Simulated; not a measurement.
# Na2TePtSe4: one candidate of a structure search

Aim: relax a trial structure of Na2TePtSe4 and see where it ends.

Program: an electronic-structure code. Level of theory: DFT PBE, scalar-relativistic, plane waves, PAW. These are calculated values, not measurements.

1 further run of the same task is left out (it didn't finish). Runs told in other sessions of the task aren't counted.

**1. The system as given**

The structure is tetragonal, space group P4/mmm (No. 123). Conventional cell: a = 4.852 Å, b = 4.852 Å, c = 9.037 Å, α = 90.00°, β = 90.00°, γ = 90.00°. Na (site symmetry 4mm) is surrounded by 1 Na at 2.60 Å and 4 Se at 2.95 Å and 4 Te at 3.67 Å. Around Te (site symmetry 4/mmm) lie 8 Na at 3.67 Å. Around Pt (site symmetry 4/mmm) lie 8 Se at 2.88 Å. Se (site symmetry 2mm) has 2 Pt at 2.88 Å and 2 Na at 2.95 Å in its first shell of neighbours.

Structure file:

```
CELL_PARAMETERS angstrom
4.85209 0.00000 0.00000
0.00000 4.85209 0.00000
0.00000 0.00000 9.03680
ATOMIC_POSITIONS crystal
Na 0.50000 0.50000 0.64407
Na 0.50000 0.50000 0.35593
Te 0.00000 0.00000 0.50000
Pt 0.00000 0.00000 0.00000
Se 0.00000 0.50000 0.82927
Se 0.50000 0.00000 0.82927
Se 0.00000 0.50000 0.17073
Se 0.50000 0.00000 0.17073
```

A structure generator made this guess: species swapped into a database cell of CeAl4Si2Rh (P4/mmm, No. 123), with Te on the Ce sites, Se on the Al sites, Na on the Si sites and Pt on the Rh sites. Lengths come from tabulated atomic sizes and are only a guess.

**2. Probe: one point on a coarse mesh**

Input file input.yaml:

```yaml
crystal:
  lattice:
    - [4.85209106, 0.0, 0.0]
    - [0.0, 4.85209106, 0.0]
    - [0.0, 0.0, 9.03679882]
  atoms:
    - { symbol: Na, position: [0.5, 0.5, 0.64407003] }
    - { symbol: Na, position: [0.5, 0.5, 0.35592997] }
    - { symbol: Te, position: [0.0, 0.0, 0.5] }
    - { symbol: Pt, position: [0.0, 0.0, 0.0] }
    - { symbol: Se, position: [0.0, 0.5, 0.82927102] }
    - { symbol: Se, position: [0.5, 0.0, 0.82927102] }
    - { symbol: Se, position: [0.0, 0.5, 0.17072898] }
    - { symbol: Se, position: [0.5, 0.0, 0.17072898] }
basis:
  ecutwfc: 420
kpoints:
  mp_grid: { grid: [4, 4, 2] }
hamiltonian:
  xc: pbe
scf:
  occupations: { method: gaussian, width: 0.1 }
  lower_state_search: "off"
output:
  forces: true
  stress: true
  eigenvalues: true
```

The run is started by

```console
$ dft run input.yaml --threads 1 --pin off --max-ram 2560MiB --backend cpu --events-out ev --progress --plain --runs-dir out
```

Standard output, cut to the lines that bear on the results:

```text
Warning: RAYON_NUM_THREADS=1 ignored (pool sized by the plan → 1); use --threads N
[...]
Pseudopotentials: kind: paw
Pseudopotential: Na, paw, valence charge 9, recommended cutoff 420 eV (normal), Na.paw
Pseudopotential: Te, paw, valence charge 16, recommended cutoff 420 eV (normal), Te.paw
Pseudopotential: Pt, paw, valence charge 18, recommended cutoff 420 eV (normal), Pt.paw
Pseudopotential: Se, paw, valence charge 16, recommended cutoff 420 eV (normal), Se.paw
Functional definition: PBE
[...]
Crystal: 8 atoms, lattice volume = 212.751 Å³
Basis set: ecut = 420 eV, 4147 PW (Γ), exchange–correlation on 72×72×128 points (8 copies of the dense FFT grid, shifted against one another)
[...]
Entropy (-TS):   -0.026106 eV (-3.263 meV/atom)
Fermi energy:    6.646988 eV
[...]
--- Forces (eV/Å), atoms counted from 1 ---
  atom   1  Na     0.00000000     0.00000000     0.58006470
  atom   2  Na     0.00000000     0.00000000    -0.58006470
  atom   3  Te     0.00000000     0.00000000     0.00000000
  atom   4  Pt     0.00000000    -0.00000000     0.00000000
  atom   5  Se     0.00000000     0.00000000     1.11025189
  atom   6  Se     0.00000000     0.00000000     1.11025189
  atom   7  Se     0.00000000     0.00000000    -1.11025189
  atom   8  Se     0.00000000     0.00000000    -1.11025189
[...]
--- Stress (GPa, compression-positive) ---
       -6.777641       0.000000       0.000000
        0.000000      -6.777641       0.000000
        0.000000       0.000000      -5.362529
  P = ⅓ Tr σ = -6.3059 GPa (-63.059 kbar)
--- Band table (eV; the first three rows and the last of 12) ---
[...]
```

It took 6.6 s on 1 thread of Intel Xeon at 2.80GHz (Skylake/Cascade Lake), shared host; peak memory 0.6 GiB.

From the probe: pressure -6.3 GPa, largest force 1.11 eV/Å, gap on this mesh none (metal). A guess like this is first relaxed loosely on the coarse mesh.

**3. Spin check on a coarse mesh**

input.yaml, as its differences from that of step 2:

```diff
@@ -9,3 +9,3 @@
     - { symbol: Te, position: [0.0, 0.0, 0.5] }
-    - { symbol: Pt, position: [0.0, 0.0, 0.0] }
+    - { symbol: Pt, position: [0.0, 0.0, 0.0], spin: 1.0 }
     - { symbol: Se, position: [0.0, 0.5, 0.82927102] }
@@ -27 +27,4 @@
   eigenvalues: true
+  populations: true
+magnetization:
+  spin_polarized: true
```

The run is started by

```console
$ dft run input.yaml --threads 1 --pin off --max-ram 2560MiB --backend cpu --events-out ev --progress --plain --runs-dir out
```

Standard output, cut to the lines that bear on the results:

```text
[...]
SCF converged after 20 iterations
Magnetization: -0.0000 μB (58.0000 up, 58.0000 down)
Absolute magnetization: 0.0000 μB (∫|ρ↑−ρ↓|, with the PAW one-centre terms)
Spin contamination: 0.0000 ħ² per cell (⟨S²⟩ above its minimum at these occupations)
[...]
Free energy (F): -44352.028437 eV
[...]
E sigma→0 (E₀):  -44352.015385 eV
Entropy (-TS):   -0.026104 eV (-3.263 meV/atom)
Fermi energy:    6.646967 eV
[...]
  P = ⅓ Tr σ = -6.3061 GPa (-63.061 kbar)
--- Band table (eV; the first three rows and the last of 24) ---
[...]
--- Löwdin populations: 8 sites ---
  site symbol       q [e]    m [muB]
     0     Na      8.3954    -0.0000
     1     Na      8.3954    -0.0000
     2     Te     16.5204     0.0000
     3     Pt     17.5434    -0.0000
     4     Se     16.2082    -0.0000
     5     Se     16.2082    -0.0000
     6     Se     16.2082    -0.0000
     7     Se     16.2082    -0.0000
  spilling = 0.002696 (of n_electrons = 116.000000)
```

It took 29 s on 1 thread of Intel Xeon at 2.80GHz (Skylake/Cascade Lake), shared host; peak memory 0.76 GiB.

By site:

```tsv
atom	Löwdin electrons
Na1	8.40
Na2	8.40
Te3	16.52
Pt4	17.54
Se5	16.21
Se6	16.21
Se7	16.21
Se8	16.21
```

The Löwdin counts miss 0.31 of the 116 electrons, which the atomic orbitals do not span, so they are no charges.

The same cell is solved with trial moments on Pt. The largest site moment that stays is 0.00 μB and the cell's total 0.00 μB. The workflow keeps spin only above 0.25 μB on a site, so the next run goes without spin.

(Part 1 of 4 ends here.)
